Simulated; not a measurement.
Task: a single point from an input written key by key of C₂H₄BFS, SMILES C=C(F)BS, with the program, Python API. Give the script and its output. Level of theory: MP2, cc-pVDZ basis, multiplicity 1.

```yaml
atoms:
  - { symbol: C, position_ang: [0.7325, 0.1904, 1.5108] }
  - { symbol: C, position_ang: [-0.0818, -0.3153, 0.5487] }
  - { symbol: F, position_ang: [-0.6435, -1.5455, 0.7325] }
  - { symbol: B, position_ang: [-0.2959, 0.4556, -0.7961] }
  - { symbol: S, position_ang: [-1.4440, -0.3579, -2.1344] }
  - { symbol: H, position_ang: [1.1249, 1.2362, 1.3717] }
  - { symbol: H, position_ang: [0.9014, -0.3028, 2.4247] }
  - { symbol: H, position_ang: [0.1240, 1.5357, -0.9914] }
  - { symbol: H, position_ang: [-0.3290, -0.9427, -2.6836] }
```

The script, `run_deck.py`:
```python
"""C2H4BFS through the session interface."""

import dft as az
import numpy as np

deck = {
    "crystal": {
        "periodic": [False, False, False],
        "atoms": [
            {"symbol": "C", "position_ang": [0.7325, 0.1904, 1.5108]},
            {"symbol": "C", "position_ang": [-0.0818, -0.3153, 0.5487]},
            {"symbol": "F", "position_ang": [-0.6435, -1.5455, 0.7325]},
            {"symbol": "B", "position_ang": [-0.2959, 0.4556, -0.7961]},
            {"symbol": "S", "position_ang": [-1.444, -0.3579, -2.1344]},
            {"symbol": "H", "position_ang": [1.1249, 1.2362, 1.3717]},
            {"symbol": "H", "position_ang": [0.9014, -0.3028, 2.4247]},
            {"symbol": "H", "position_ang": [0.124, 1.5357, -0.9914]},
            {"symbol": "H", "position_ang": [-0.329, -0.9427, -2.6836]},
        ],
    },
    "basis": {"gaussian": {"orbitals": "cc-pVDZ"}},
    "correlation": {"method": "mp2"},
    "output": {"forces": True},
    "accuracy": "medium",
    "scf": {"lower_state_search": "off"},
}
session = az.Session.from_dict(deck)
data = session.plan(threads=1).execute().report

print("reference energy %16.6f eV" % data["reference_energy_ev"])
print("total energy     %16.6f eV" % data["free_energy_ev"])
print("occupied orbitals outside the frozen core (up, down):", data["n_occupied"], " frozen:", data["n_frozen"], " virtual:", data["n_virtual"])
symbols = ["C", "C", "F", "B", "S", "H", "H", "H", "H"]
parts = data["correlation"]
for name in ("random_phase", "coupled_cluster", "perturbative"):
    if name in parts:
        print(f"{name:16s} {parts[name]['energy']['hartree']:12.7f} Ha")
if "second_order" in parts:
    pair = parts["second_order"]
    print(f"MP2 same spin {pair['same_spin']['hartree']:.7f} Ha, opposite spin {pair['opposite_spin']['hartree']:.7f} Ha")
state = data["mean_field"]["state"]
print(f"mean field: {state['energy']['hartree']:.7f} Ha, <S^2> = {abs(state['spin_squared']):.4f}, stability: {state.get('stability', {}).get('kind')}")

print("forces (eV/A)")
for symbol, f in zip(symbols, data["forces_ev_ang"]):
    print(f"  {symbol:2s} {f[0]:9.4f} {f[1]:9.4f} {f[2]:9.4f}")
charges = data["charge_distribution"]
dipole = np.array(charges["dipole_moment_e_ang"]) * 4.803205
print("dipole (D): {:.3f} {:.3f} {:.3f}, length {:.3f}".format(*dipole, np.linalg.norm(dipole)))
print("atom  Mulliken   Lowdin")
for symbol, m, l in zip(symbols, charges["mulliken_charges_e"], charges["lowdin_charges_e"]):
    print(f"{symbol:4s} {m:9.3f} {l:8.3f}")
```

`python run_deck.py` gives:
```text
reference energy    -16318.756934 eV
total energy        -16336.701578 eV
occupied orbitals outside the frozen core (up, down): [14, 14]  frozen: 9  virtual: [71, 71]
MP2 same spin -0.1641094 Ha, opposite spin -0.4953441 Ha
mean field: -599.7032561 Ha, <S^2> = 0.0000, stability: minimum
forces (eV/A)
  C    -0.3152    1.9144   -1.4155
  C     0.2529   -0.0217   -0.2712
  F     0.2464    0.5307   -0.0784
  B    -1.5560   -1.5307   -0.4828
  S     1.2098    0.3101    0.4726
  H    -0.2370   -1.1019    0.0595
  H     0.3861   -0.8674    1.4817
  H     0.4589    0.5707    0.0674
  H    -0.4458    0.1960    0.1666
dipole (D): 2.177 1.066 1.141, length 2.679
atom  Mulliken   Lowdin
C       -0.031    0.045
C        0.136   -0.165
F       -0.213    0.183
B        0.066   -0.371
S       -0.184    0.255
H        0.085    0.051
H        0.056    0.006
H       -0.015   -0.018
H        0.099    0.015
```

Caveats:
- These settings explore the input space; basis and method may be short of convergence.
- The geometry is a force-field or estimated start, not a minimum of this method, and the basis set is short of its limit.
- The Löwdin charges here are taken after orthogonalising the functions within each atom; they differ from plain Löwdin charges, and their signs can be unphysical.
- It ran for 3.3 s on 1 thread of Arm Neoverse V1, on a shared host, peak memory 0.24 GiB.

(Lines on the test bed's own set-up are left out of the output.)
